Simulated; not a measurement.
# BaHCl: a trial structure relaxed, part 2 of 3

Aim: relax BaHCl from this start, AlClO type (Pmmn, No. 59), and see where it ends.

DFT PBE, scalar-relativistic, plane waves, PAW. The steps go on from the part before.

## (3) Rough relaxation on the coarse mesh

Contents of input.yaml:

```yaml
crystal:
  lattice:
    - [4.0366608172, 0.0, 0.0]
    - [0.0, 4.0478427031, 0.0]
    - [0.0, 0.0, 8.5765065008]
  atoms:
    - { symbol: Ba, position: [0.0, 0.5, 0.07] }
    - { symbol: Ba, position: [0.5, 0.0, 0.93] }
    - { symbol: H, position: [0.5, 0.5, 0.3] }
    - { symbol: H, position: [0.0, 0.0, 0.7] }
    - { symbol: Cl, position: [0.5, 0.5, 0.94] }
    - { symbol: Cl, position: [0.0, 0.0, 0.06] }
basis:
  ecutwfc: 420
kpoints:
  mp_grid: { grid: [4, 4, 2] }
hamiltonian:
  xc: pbe
scf:
  occupations: { method: gaussian, width: 0.1 }
  lower_state_search: "off"
output:
  forces: true
  stress: true
  eigenvalues: true
relax:
  adjacent_minimum: "off"
  f_tol: 0.04
  max_steps: 70
  cell: { stress_tol: 0.4 }
```

The run is started by

```bash
$ dft run input.yaml --threads 1 --pin off --max-ram 2560MiB --backend cpu --events-out ev --progress --plain --runs-dir out
```

Output:

```text
Warning: RAYON_NUM_THREADS=1 ignored (pool sized by the plan → 1); use --threads N
Engine: dft, aarch64-unknown-linux-gnu
Pseudopotentials: kind: paw
Pseudopotential: Ba, paw, valence charge 10, recommended cutoff 420 eV (normal), Ba.paw
Pseudopotential: H, paw, valence charge 1, recommended cutoff 420 eV (normal), H.paw
Pseudopotential: Cl, paw, valence charge 7, recommended cutoff 420 eV (normal), Cl.paw
Functional definition: PBE
  parameter kappa = 0.804
  parameter beta = 0.06672455060314922
  exchange = pbe_x(kappa = kappa, mu = beta*pi^2/3)
  correlation = pbe_c(beta = beta)
Crystal: 6 atoms, lattice volume = 140.138 Å³
Basis set: ecut = 420 eV, 2757 PW (Γ), exchange–correlation on 54×60×120 points (8 copies of the dense FFT grid, shifted against one another)
Bands: 24, of which v1, the nominal top of the filled ones, is band 18 counted from 1 (17 counted from 0)
Symmetry: 8 space group operations
Space group: Pmmn (ITA 59), of the structure as read, at distance tolerance 5.2e-5 Å
k-points: 18 of 32
Non-local potential: Ba, projectors of the file, l = 0: 3, l = 1: 2, l = 2: 2, l = 3: 2
Non-local potential: H, projectors of the file, l = 0: 2, l = 1: 1
Non-local potential: Cl, projectors of the file, l = 0: 2, l = 1: 2, l = 2: 2
PAW form: soft (Blöchl's): semilocal exchange-correlation on the pseudo side does not see the compensation charge
PAW one-centre angular grid: Ba, 194 points (default); XC on 64 Gauss nodes
PAW one-centre angular grid: H, 110 points (default); XC on 64 Gauss nodes
PAW one-centre angular grid: Cl, 110 points (default); XC on 64 Gauss nodes
Initial density: superposition of atomic densities (neutral atoms: chi_scale 0, normalization atom), corrected by the library's trained network
Initial wavefunctions: pseudopotential atomic-orbital guess
Functional: x = pbe(κ = 0.804, μ = 0.2195149727645171), c = pbe(β = 0.06672455060314922)
SCF iter   1: F=—  HF=-14066.694264 eV  |F-HF|=—  |Δ(HF+E_count)|=         —  Δρ=7.43e-2  dr2=3.47e1  ethr=1.77e-3  ⟨swp⟩=12.2  Hψ=3526  notcnv=0
preconditioner: auto → Resta (q_TF=auto, 2.175 Å⁻¹)  ε∞=3.1  [insulator: Δε(μ)=0.330 eV  Ē_g=11.291 eV  σ=0.100 eV  W_gap=0.98  n_scr=24 (ndim 8)  ℏωp=16.4 eV  f_vac=0.243  D(μ)=0.22/eV (n_scr^D=0)  ε∞_Penn≈3.1]
SCF iter   2: F=—  HF=-14063.047265 eV  |F-HF|=—  |Δ(HF+E_count)|=    3.65e0  Δρ=4.72e-2  dr2=5.61e0  ethr=1.77e-3  ⟨swp⟩=5.1  Hψ=1310  notcnv=0  defer=26
preconditioner: auto → LDOS  [insulator: Δε(μ)=0.157 eV  Ē_g=11.095 eV  σ=0.100 eV  W_gap=0.52  n_scr=24 (ndim 8)  ℏωp=16.8 eV  f_vac=0.248  D(μ)=4.23/eV (n_scr^D=38)  ε∞_Penn≈3.3  β→1.0]
SCF iter   3: F=—  HF=-14061.792578 eV  |F-HF|=—  |Δ(HF+E_count)|=    1.25e0  Δρ=1.41e-2  dr2=7.54e-1  ethr=1.77e-3  ⟨swp⟩=3.8  Hψ=982  notcnv=0  defer=28
SCF iter   4: F=—  HF=-14061.656084 eV  |F-HF|=—  |Δ(HF+E_count)|=   1.36e-1  Δρ=6.13e-3  dr2=9.28e-2  ethr=1.77e-3  ⟨swp⟩=3.1  Hψ=720  notcnv=0  defer=28
SCF iter   5: F=—  HF=-14061.645950 eV  |F-HF|=—  |Δ(HF+E_count)|=   1.01e-2  Δρ=1.98e-3  dr2=1.06e-2  ethr=2.58e-4  ⟨swp⟩=2.9  Hψ=816  notcnv=0  defer=28
SCF iter   6: F=—  HF=-14061.645218 eV  |F-HF|=—  |Δ(HF+E_count)|=   7.32e-4  Δρ=7.31e-4  dr2=2.18e-3  ethr=2.95e-5  ⟨swp⟩=2.2  Hψ=644  notcnv=0  defer=28
SCF iter   7: F=—  HF=-14061.645074 eV  |F-HF|=—  |Δ(HF+E_count)|=   1.44e-4  Δρ=2.58e-4  dr2=3.08e-4  ethr=6.07e-6  ⟨swp⟩=1.8  Hψ=434  notcnv=0  defer=28
SCF iter   8: F=—  HF=-14061.645058 eV  |F-HF|=—  |Δ(HF+E_count)|=   1.67e-5  Δρ=3.95e-5  dr2=2.08e-6  ethr=8.56e-7  ⟨swp⟩=1.1  Hψ=406  notcnv=0  defer=28
SCF iter   9: F=—  HF=-14061.645061 eV  |F-HF|=—  |Δ(HF+E_count)|=   3.09e-6  Δρ=1.58e-5  dr2=6.57e-7  ethr=5.78e-9  ⟨swp⟩=3.0  Hψ=932  notcnv=0  defer=28
SCF iter  10: F=-14061.645061 eV  HF=-14061.645061 eV  |F-HF|=5.89e-9  |Δ(HF+E_count)|=   1.23e-7  Δρ=4.60e-6  dr2=4.51e-8  ethr=2.78e-10  ⟨swp⟩=13.7  Hψ=2682  notcnv=0
SCF 1 converged in 10 iterations: F = -14061.645061 eV  dr2 = 4.51e-8
relax step   1: F+E_penalty+E_count = -14061.64506075 eV  Δ(F+E_penalty+E_count) = +0.000e0 eV  max|allowed force component| = 9.396e0 eV/Å  Δτ_max = 0.0000 Å  P = +82.792 GPa  Ω = 140.138 Å³  (10 SCF iters, dr2 threshold 1.00e-7 eV, accepted)
Crystal: 6 atoms, lattice volume = 150.277 Å³
Basis set: ecut = 420 eV, 2915 PW (Γ), exchange–correlation on 54×60×120 points (8 copies of the dense FFT grid, shifted against one another)
Initial density: handed on by an earlier stage of this run
Initial wavefunctions: those handed on with the density
SCF iter   1: F=—  HF=-14071.377577 eV  |F-HF|=—  |Δ(HF+E_count)|=         —  Δρ=1.69e-2  dr2=1.33e0  ethr=3.10e-3  ⟨swp⟩=8.2  Hψ=2606  notcnv=0
preconditioner: auto → LDOS  [metal: Δε(μ)=0.065 eV  Ē_g=11.048 eV  σ=0.100 eV  W_gap=0.32  n_scr=28 (ndim 8)  ℏωp=16.2 eV  f_vac=0.306  D(μ)=4.03/eV (n_scr^D=30)  β→1.0]
SCF iter   2: F=—  HF=-14072.342543 eV  |F-HF|=—  |Δ(HF+E_count)|=   9.65e-1  Δρ=4.64e-2  dr2=1.21e1  ethr=3.10e-3  ⟨swp⟩=3.5  Hψ=974  notcnv=0  defer=28  recentre
SCF iter   3: F=—  HF=-14071.164134 eV  |F-HF|=—  |Δ(HF+E_count)|=    1.18e0  Δρ=9.63e-3  dr2=4.88e-1  ethr=3.10e-3  ⟨swp⟩=3.2  Hψ=921  notcnv=0  defer=20
SCF iter   4: F=—  HF=-14071.054712 eV  |F-HF|=—  |Δ(HF+E_count)|=   1.09e-1  Δρ=3.88e-3  dr2=8.45e-2  ethr=1.36e-3  ⟨swp⟩=2.3  Hψ=624  notcnv=0  defer=28
SCF iter   5: F=—  HF=-14071.038982 eV  |F-HF|=—  |Δ(HF+E_count)|=   1.57e-2  Δρ=1.22e-3  dr2=2.00e-3  ethr=2.35e-4  ⟨swp⟩=3.0  Hψ=750  notcnv=0  defer=28
SCF iter   6: F=—  HF=-14071.039676 eV  |F-HF|=—  |Δ(HF+E_count)|=   6.94e-4  Δρ=5.56e-4  dr2=1.20e-3  ethr=5.54e-6  ⟨swp⟩=2.2  Hψ=826  notcnv=0  defer=26
SCF iter   7: F=—  HF=-14071.039584 eV  |F-HF|=—  |Δ(HF+E_count)|=   9.19e-5  Δρ=1.89e-4  dr2=1.65e-4  ethr=3.33e-6  ⟨swp⟩=1.1  Hψ=404  notcnv=0  defer=26
SCF iter   8: F=—  HF=-14071.039583 eV  |F-HF|=—  |Δ(HF+E_count)|=   1.03e-6  Δρ=4.91e-5  dr2=5.47e-6  ethr=4.58e-7  ⟨swp⟩=1.8  Hψ=460  notcnv=0  defer=26
SCF iter   9: F=—  HF=-14071.039583 eV  |F-HF|=—  |Δ(HF+E_count)|=   4.98e-8  Δρ=2.16e-5  dr2=1.51e-6  ethr=1.52e-8  ⟨swp⟩=2.1  Hψ=692  notcnv=0  defer=26
SCF iter  10: F=-14071.039583 eV  HF=-14071.039583 eV  |F-HF|=8.02e-8  |Δ(HF+E_count)|=   1.05e-7  Δρ=5.54e-6  dr2=1.06e-7  ethr=1.67e-9  ⟨swp⟩=12.6  Hψ=2629  notcnv=0
SCF 2 converged in 10 iterations: F = -14071.039583 eV  dr2 = 1.06e-7
relax step   2: F+E_penalty+E_count = -14071.03958306 eV  Δ(F+E_penalty+E_count) = -9.395e0 eV  max|allowed force component| = 9.412e0 eV/Å  Δτ_max = 0.0779 Å  P = +63.385 GPa  Ω = 150.277 Å³  energy of the carried Pulay correction = -2.292e-3 eV  (10 SCF iters, dr2 threshold 6.00e-7 eV, accepted)
Crystal: 6 atoms, lattice volume = 160.861 Å³
Basis set: ecut = 420 eV, 3143 PW (Γ), exchange–correlation on 54×60×120 points (8 copies of the dense FFT grid, shifted against one another)
SCF iter   1: F=—  HF=-14079.762038 eV  |F-HF|=—  |Δ(HF+E_count)|=         —  Δρ=1.59e-2  dr2=1.17e0  ethr=3.10e-3  ⟨swp⟩=8.7  Hψ=2894  notcnv=0
preconditioner: auto → LDOS  [insulator: Δε(μ)=0.143 eV  Ē_g=11.322 eV  σ=0.100 eV  W_gap=0.69  n_scr=28 (ndim 8)  ℏωp=15.8 eV  f_vac=0.299  D(μ)=0.84/eV (n_scr^D=2)  ε∞_Penn≈3.0  β→1.0]
SCF iter   2: F=—  HF=-14079.679678 eV  |F-HF|=—  |Δ(HF+E_count)|=   8.24e-2  Δρ=1.34e-2  dr2=9.84e-1  ethr=3.10e-3  ⟨swp⟩=3.7  Hψ=987  notcnv=0  defer=32
SCF iter   3: F=—  HF=-14079.504843 eV  |F-HF|=—  |Δ(HF+E_count)|=   1.75e-1  Δρ=3.01e-3  dr2=4.92e-2  ethr=2.73e-3  ⟨swp⟩=3.4  Hψ=875  notcnv=0  defer=32
SCF iter   4: F=—  HF=-14079.497927 eV  |F-HF|=—  |Δ(HF+E_count)|=   6.92e-3  Δρ=1.24e-3  dr2=8.43e-3  ethr=1.37e-4  ⟨swp⟩=1.9  Hψ=569  notcnv=0  defer=32
SCF iter   5: F=—  HF=-14079.496746 eV  |F-HF|=—  |Δ(HF+E_count)|=   1.18e-3  Δρ=2.07e-4  dr2=9.93e-5  ethr=2.34e-5  ⟨swp⟩=2.4  Hψ=645  notcnv=0  defer=32
SCF iter   6: F=—  HF=-14079.496757 eV  |F-HF|=—  |Δ(HF+E_count)|=   1.12e-5  Δρ=7.60e-5  dr2=1.29e-5  ethr=2.76e-7  ⟨swp⟩=2.1  Hψ=737  notcnv=0  defer=32
SCF iter   7: F=—  HF=-14079.496757 eV  |F-HF|=—  |Δ(HF+E_count)|=   3.64e-7  Δρ=3.20e-5  dr2=2.06e-6  ethr=3.59e-8  ⟨swp⟩=2.3  Hψ=635  notcnv=0  defer=32
SCF iter   8: F=-14079.496756 eV  HF=-14079.496756 eV  |F-HF|=2.26e-8  |Δ(HF+E_count)|=   2.03e-7  Δρ=9.67e-6  dr2=1.46e-7  ethr=1.67e-9  ⟨swp⟩=13.6  Hψ=2917  notcnv=0
SCF 3 converged in 8 iterations: F = -14079.496756 eV  dr2 = 1.46e-7
relax step   3: F+E_penalty+E_count = -14079.49675628 eV  Δ(F+E_penalty+E_count) = -8.457e0 eV  max|allowed force component| = 9.960e0 eV/Å  Δτ_max = 0.1319 Å  P = +47.880 GPa  Ω = 160.861 Å³  energy of the carried Pulay correction = -4.522e-3 eV  (8 SCF iters, dr2 threshold 6.00e-7 eV, accepted)
[... from here on, the SCF cycles and remarks between the steps are left out ...]
relax step   4: F+E_penalty+E_count = -14087.33062117 eV  Δ(F+E_penalty+E_count) = -7.834e0 eV  max|allowed force component| = 8.198e0 eV/Å  Δτ_max = 0.1928 Å  P = +31.440 GPa  Ω = 172.258 Å³  energy of the carried Pulay correction = -6.755e-3 eV  (7 SCF iters, dr2 threshold 6.00e-7 eV, accepted)
relax step   5: F+E_penalty+E_count = -14092.47226122 eV  Δ(F+E_penalty+E_count) = -5.142e0 eV  max|allowed force component| = 5.723e0 eV/Å  Δτ_max = 0.1950 Å  P = +19.248 GPa  Ω = 182.564 Å³  energy of the carried Pulay correction = -8.640e-3 eV  (7 SCF iters, dr2 threshold 6.00e-7 eV, accepted)
relax step   6: F+E_penalty+E_count = -14095.60237586 eV  Δ(F+E_penalty+E_count) = -3.130e0 eV  max|allowed force component| = 3.293e0 eV/Å  Δτ_max = 0.1963 Å  P = +10.861 GPa  Ω = 193.010 Å³  energy of the carried Pulay correction = -1.043e-2 eV  (7 SCF iters, dr2 threshold 6.00e-7 eV, accepted)
relax step   7: F+E_penalty+E_count = -14097.18405836 eV  Δ(F+E_penalty+E_count) = -1.582e0 eV  max|allowed force component| = 1.151e0 eV/Å  Δτ_max = 0.1950 Å  P = +5.131 GPa  Ω = 204.632 Å³  energy of the carried Pulay correction = -1.231e-2 eV  (7 SCF iters, dr2 threshold 6.00e-7 eV, accepted)
relax step   8: F+E_penalty+E_count = -14097.67034048 eV  Δ(F+E_penalty+E_count) = -4.863e-1 eV  max|allowed force component| = 2.475e-1 eV/Å  Δτ_max = 0.2000 Å  P = +2.132 GPa  Ω = 211.306 Å³  energy of the carried Pulay correction = -1.333e-2 eV  (6 SCF iters, dr2 threshold 6.00e-7 eV, accepted)
relax step   9: F+E_penalty+E_count = -14097.82936604 eV  Δ(F+E_penalty+E_count) = -1.590e-1 eV  max|allowed force component| = 1.456e-1 eV/Å  Δτ_max = 0.1582 Å  P = +0.998 GPa  Ω = 209.549 Å³  energy of the carried Pulay correction = -1.306e-2 eV  (7 SCF iters, dr2 threshold 6.00e-7 eV, accepted)
relax step  10: F+E_penalty+E_count = -14097.95655651 eV  Δ(F+E_penalty+E_count) = -1.272e-1 eV  max|allowed force component| = 1.085e-1 eV/Å  Δτ_max = 0.1482 Å  P = +0.126 GPa  Ω = 206.357 Å³  energy of the carried Pulay correction = -1.257e-2 eV  (6 SCF iters, dr2 threshold 6.00e-7 eV, accepted)
relax step  11: F+E_penalty+E_count = -14098.06744659 eV  Δ(F+E_penalty+E_count) = -1.109e-1 eV  max|allowed force component| = 1.462e-1 eV/Å  Δτ_max = 0.1383 Å  P = -0.249 GPa  Ω = 199.779 Å³  energy of the carried Pulay correction = -1.154e-2 eV  (6 SCF iters, dr2 threshold 6.00e-7 eV, accepted)
relax step  12: F+E_penalty+E_count = -14098.19459601 eV  Δ(F+E_penalty+E_count) = -1.271e-1 eV  max|allowed force component| = 2.046e-1 eV/Å  Δτ_max = 0.1499 Å  P = -0.405 GPa  Ω = 191.530 Å³  energy of the carried Pulay correction = -1.019e-2 eV  (6 SCF iters, dr2 threshold 6.00e-7 eV, accepted)
relax step  13: F+E_penalty+E_count = -14098.33602748 eV  Δ(F+E_penalty+E_count) = -1.414e-1 eV  max|allowed force component| = 2.590e-1 eV/Å  Δτ_max = 0.1686 Å  P = -0.385 GPa  Ω = 182.269 Å³  energy of the carried Pulay correction = -8.588e-3 eV  (6 SCF iters, dr2 threshold 6.00e-7 eV, accepted)
relax step  14: F+E_penalty+E_count = -14098.47701936 eV  Δ(F+E_penalty+E_count) = -1.410e-1 eV  max|allowed force component| = 2.674e-1 eV/Å  Δτ_max = 0.1940 Å  P = -0.122 GPa  Ω = 172.934 Å³  energy of the carried Pulay correction = -6.882e-3 eV  (8 SCF iters, dr2 threshold 6.00e-7 eV, accepted)
relax step  15: F+E_penalty+E_count = -14098.61235537 eV  Δ(F+E_penalty+E_count) = -1.353e-1 eV  max|allowed force component| = 1.969e-1 eV/Å  Δτ_max = 0.2000 Å  P = -0.169 GPa  Ω = 167.466 Å³  energy of the carried Pulay correction = -5.836e-3 eV  (7 SCF iters, dr2 threshold 6.00e-7 eV, accepted)
relax step  16: F+E_penalty+E_count = -14098.68235305 eV  Δ(F+E_penalty+E_count) = -7.000e-2 eV  max|allowed force component| = 1.377e-1 eV/Å  Δτ_max = 0.1951 Å  P = -0.118 GPa  Ω = 165.833 Å³  energy of the carried Pulay correction = -5.516e-3 eV  (8 SCF iters, dr2 threshold 6.00e-7 eV, accepted)
relax step  17: F+E_penalty+E_count = -14098.68189962 eV  Δ(F+E_penalty+E_count) = +4.534e-4 eV  max|allowed force component| = 5.286e-1 eV/Å  Δτ_max = 0.1947 Å  P = -0.028 GPa  Ω = 161.396 Å³  energy of the carried Pulay correction = -4.630e-3 eV  (6 SCF iters, dr2 threshold 6.00e-7 eV, rejected (line search))
relax step  18: F+E_penalty+E_count = -14098.71101114 eV  Δ(F+E_penalty+E_count) = -2.866e-2 eV  max|allowed force component| = 7.629e-2 eV/Å  Δτ_max = 0.0937 Å  P = -0.137 GPa  Ω = 164.600 Å³  energy of the carried Pulay correction = -5.272e-3 eV  (8 SCF iters, accepted)
relax step  19: F+E_penalty+E_count = -14098.72806148 eV  Δ(F+E_penalty+E_count) = -1.705e-2 eV  max|allowed force component| = 4.616e-2 eV/Å  Δτ_max = 0.1000 Å  P = +0.013 GPa  Ω = 163.367 Å³  energy of the carried Pulay correction = -5.027e-3 eV  (6 SCF iters, dr2 threshold 3.64e-7 eV, accepted)
relax step  20: F+E_penalty+E_count = -14098.73556033 eV  Δ(F+E_penalty+E_count) = -7.499e-3 eV  max|allowed force component| = 1.521e-2 eV/Å  Δτ_max = 0.0995 Å  P = +0.001 GPa  Ω = 163.268 Å³  energy of the carried Pulay correction = -5.007e-3 eV  (6 SCF iters, dr2 threshold 1.33e-7 eV, accepted)
relax step  21: F+E_penalty+E_count = -14098.73639555 eV  Δ(F+E_penalty+E_count) = -8.352e-4 eV  max|allowed force component| = 3.041e-3 eV/Å  Δτ_max = 0.0433 Å  P = +0.008 GPa  Ω = 163.188 Å³  energy of the carried Pulay correction = -4.991e-3 eV  (6 SCF iters, accepted)
Basis set: ecut = 420 eV, 3187 PW (Γ), exchange–correlation on 72×72×96 points (8 copies of the dense FFT grid, shifted against one another)
Initial wavefunctions: pseudopotential atomic-orbital guess (no wavefunctions were taken with the density)
iter 1 solved again at ethr=2.80e-6 eV; its pass at ethr=3.10e-3 eV (dr2=1.01e-3 eV) is discarded
SCF iter   1: F=—  HF=-14098.774623 eV  |F-HF|=—  |Δ(HF+E_count)|=         —  Δρ=1.03e-3  dr2=2.21e-4  ethr=2.80e-6  ⟨swp⟩=2.3  Hψ=3580  notcnv=0
preconditioner: auto → Resta (q_TF=auto, 2.121 Å⁻¹)  ε∞=2.9  [insulator: Δε(μ)=3.080 eV  Ē_g=11.912 eV  σ=0.100 eV  W_gap=1.00  n_scr=28 (ndim 8)  ℏωp=16.4 eV  f_vac=0.079  D(μ)=0.00/eV (n_scr^D=0)  ε∞_Penn≈2.9]
SCF iter   2: F=—  HF=-14098.778044 eV  |F-HF|=—  |Δ(HF+E_count)|=   3.42e-3  Δρ=5.35e-4  dr2=5.61e-5  ethr=6.15e-7  ⟨swp⟩=2.1  Hψ=516  notcnv=0
SCF iter   3: F=—  HF=-14098.779295 eV  |F-HF|=—  |Δ(HF+E_count)|=   1.25e-3  Δρ=2.46e-5  dr2=4.16e-7  ethr=1.56e-7  ⟨swp⟩=2.1  Hψ=678  notcnv=0
SCF iter   4: F=—  HF=-14098.779298 eV  |F-HF|=—  |Δ(HF+E_count)|=   3.12e-6  Δρ=6.03e-6  dr2=1.97e-8  ethr=1.16e-9  ⟨swp⟩=2.0  Hψ=727  notcnv=0
SCF iter   5: F=-14098.779298 eV  HF=-14098.779298 eV  |F-HF|=2.62e-9  |Δ(HF+E_count)|=   7.17e-8  Δρ=1.01e-6  dr2=9.27e-10  ethr=1.07e-11  ⟨swp⟩=6.9  Hψ=2035  notcnv=0
SCF 22 converged in 5 iterations: F = -14098.779298 eV  dr2 = 9.27e-10
relax step  22: F+E_penalty+E_count = -14098.77929806 eV  Δ(F+E_penalty+E_count) = -4.290e-2 eV  max|allowed force component| = 3.073e-3 eV/Å  Δτ_max = 0.0000 Å  P = +0.259 GPa  Ω = 163.188 Å³  stress off target by 3.90e-1 GPa  SCF on the basis re-selected at this cell (its energy is not comparable with the rows above)  (5 SCF iters)
basis re-selected at this cell: Δ(F+E_penalty+E_count) = -4.290e-2 eV, ΔP = +0.251 GPa vs the last step (what re-selecting the basis moved, of the pressure what is left beyond the Pulay correction that the steps carried, after the strain that the cell walked since its last selection, with what the two solves' SCF thresholds leave and, on support functions, any second-order correction that the steps lacked; it is no measure of the basis error at this ecutwfc). The dense FFT grid was sized anew with the basis: this SCF ran on 36×36×48 points, the steps before it on 27×30×60, so part of this shift can come from that change (see relax.cell in the input reference). This SCF's stress stands 3.90e-1 GPa from its target on what of the cell is left free (relax.cell.stress_tol is 4.00e-1 GPa) and its largest allowed force component is 3.07e-3 eV/Å (relax.f_tol is 4.00e-2 eV/Å): within both
SCF converged after 5 iterations
Free energy (F): -14098.779298 eV
Harris-Foulkes:  -14098.779298 eV  (|F-HF|=2.62e-9)
Internal energy: -14098.779298 eV  (E = F + TS)
E sigma→0 (E₀):  -14098.779298 eV
Fermi energy:    5.374141 eV
--- Per-component energies (eV) ---
  E_band       = -189.111079
  E_kinetic    = 686.240056
  E_local      = -1318.848402  (includes V_loc(G=0)·N_el)
  E_nonlocal   = 173.018461
  E_hartree    = 438.636879
  E_xc         = -570.066135
  E_vxc        = -540.515077  (∫ρ·V_xc dr)
  E_paw        = -11770.976722  (= ΣΔE_a)
  E_vpaw       = -66.278152  (= ΣTr[D̂ρ^β])
  E_aug_tail   = -0.002048  (compensation charges beyond the density's cutoff)
  E_ewald      = -1736.781387
  E_smearing   = -0.000000  (= −TS)
  E_closure    = 0.000000  (closes the sum)
  Σ components = -14098.779298   (vs F -14098.779298, Δ=0.00e0)
--- Forces (eV/Å), atoms counted from 1 ---
  atom   1  Ba     0.00000000    -0.00000000    -0.00252795
  atom   2  Ba    -0.00000000     0.00000000     0.00252795
  atom   3  H     -0.00000000     0.00000000     0.00080442
  atom   4  H      0.00000000    -0.00000000    -0.00080442
  atom   5  Cl    -0.00000000     0.00000000     0.00307334
  atom   6  Cl     0.00000000    -0.00000000    -0.00307334
  max |Σ_I F_I| component: 0.00e0 eV/Å
--- Stress (GPa, compression-positive) ---
        0.374530       0.000000      -0.000000
        0.000000       0.390267       0.000000
       -0.000000       0.000000       0.011968
  P = ⅓ Tr σ = 0.2589 GPa (2.589 kbar)
--- Band table (eV; the first three rows and the last of 18) ---
  k-point 0: bands = ["-22.3789", "-22.3463", "-10.5709", "-9.8022", "-7.6086", "-7.6064", "-7.5169", "-7.4721", "-7.4703", "-7.3411", "0.8738", "0.8780", "1.1023", "1.4159", "2.4711", "2.5116", "2.5129", "3.3383", "7.3643", "8.7560", "8.7568", "8.9609", "9.0028", "9.9284"]
  k-point 1: bands = ["-22.3697", "-22.3556", "-10.5684", "-9.8016", "-7.6925", "-7.5624", "-7.5603", "-7.5198", "-7.5177", "-7.1471", "0.7109", "0.8857", "0.8895", "1.2227", "2.4856", "2.4873", "3.1852", "3.8360", "6.9123", "8.6306", "8.6311", "8.6394", "8.9191", "9.4816"]
  k-point 2: bands = ["-22.3711", "-22.3481", "-10.4918", "-9.9671", "-7.6605", "-7.6173", "-7.5813", "-7.4849", "-7.4621", "-7.2126", "0.9953", "1.0590", "1.2832", "1.4287", "2.0315", "2.1890", "2.9066", "3.3631", "7.4848", "8.4249", "8.5573", "8.9710", "9.2334", "9.6078"]
  k-point 17: bands = ["-22.3505", "-22.3505", "-10.2992", "-10.2992", "-7.7498", "-7.7498", "-7.6284", "-7.6284", "-7.2062", "-7.2062", "0.6742", "0.6742", "1.6395", "1.6395", "2.6728", "2.6728", "3.3239", "3.3239", "6.9536", "6.9536", "10.0707", "10.0707", "10.0782", "10.0782"]
--- Relaxed structure (21 steps of the walk, 20 accepted, 1 SCFs on fresh bases) ---
  F+E_penalty+E_count = -14098.77929806 eV   max|allowed force component| = 3.073e-3 eV/Å   (the final SCF, on the basis selected at the relaxed cell)
  cell:  # Å, volume = 163.1878 Å³
    - [4.888527935026923, 1.31139427589469e-33, -7.254471767856136e-33]
    - [1.3150269470124827e-33, 4.893285652012519, 9.63125577223857e-19]
    - [-1.5413240570468664e-32, 2.0406555738495834e-18, 6.821956242040663]
  atoms:
    - { symbol: Ba, position: [-2.484946241772649e-37, 0.5, 0.28503154562995114] }
    - { symbol: Ba, position: [0.49999999999999994, -2.5291186502165276e-17, 0.7149684543700492] }
    - { symbol: H, position: [0.49999999999999994, 0.5, 0.4995658452037028] }
    - { symbol: H, position: [-1.7394623692415384e-36, -2.3472170074966333e-17, 0.5004341547962972] }
    - { symbol: Cl, position: [0.49999999999999994, 0.5, 0.9993106349758344] }
    - { symbol: Cl, position: [-1.6649139819884723e-35, -6.97588963675635e-18, 0.0006893650241655856] }
```

It took 98 s on 1 thread of Arm Neoverse V2, shared host; peak memory 0.41 GiB.

Step by step:

| step | energy from step 1 (eV/cell) | largest force component (eV/Å) | pressure (GPa) | volume (Å³) |
| --- | --- | --- | --- | --- |
| 1 | 0.0000 | 9.3956 | 82.79 | 140.14 |
| 2 | -9.3945 | 9.4118 | 63.38 | 150.28 |
| 3 | -17.8517 | 9.9602 | 47.88 | 160.86 |
| 4 | -25.6856 | 8.1983 | 31.44 | 172.26 |
| 5 | -30.8272 | 5.7228 | 19.25 | 182.56 |
| 6 | -33.9573 | 3.2932 | 10.86 | 193.01 |
| 7 | -35.5390 | 1.1513 | 5.13 | 204.63 |
| 8 | -36.0253 | 0.2475 | 2.13 | 211.31 |
| 9 | -36.1843 | 0.1456 | 1.00 | 209.55 |
| 10 | -36.3115 | 0.1085 | 0.13 | 206.36 |
| 11 | -36.4224 | 0.1462 | -0.25 | 199.78 |
| 12 | -36.5495 | 0.2046 | -0.41 | 191.53 |
| 13 | -36.6910 | 0.2590 | -0.38 | 182.27 |
| 14 | -36.8320 | 0.2674 | -0.12 | 172.93 |
| 15 | -36.9673 | 0.1969 | -0.17 | 167.47 |
| 16 | -37.0373 | 0.1378 | -0.12 | 165.83 |
| 17 | -37.0368 | 0.5286 | -0.03 | 161.40 |
| 18 | -37.0660 | 0.0763 | -0.14 | 164.60 |
| 19 | -37.0830 | 0.0462 | 0.01 | 163.37 |
| 20 | -37.0905 | 0.0152 | 0.00 | 163.27 |
| 21 | -37.0913 | 0.0030 | 0.01 | 163.19 |
| 22 | -37.1342 | 0.0031 | 0.26 | 163.19 |

Step 1 is the start. Step 22 repeats the geometry before it on a plane-wave basis chosen anew for that cell, so its energy need not be comparable with the rows above. Step 17 was tried and not accepted.

|  | before | after | change |
| --- | --- | --- | --- |
| a (Å) | 4.037 | 4.889 | +21.1 % |
| b (Å) | 4.048 | 4.893 | +20.9 % |
| c (Å) | 8.577 | 6.822 | -20.5 % |
| volume (Å³/atom) | 23.36 | 27.20 | +16.4 % |
| shortest distance (Å) | 2.026 | 2.849 | +40.6 % |
| space group (0.01 Å) | Pmmn | P4/nmm | changed |

Forces and stress were held to the start's 8 operations: a distortion of lower symmetry was not tested.

(Continued in part 3 of 3.)
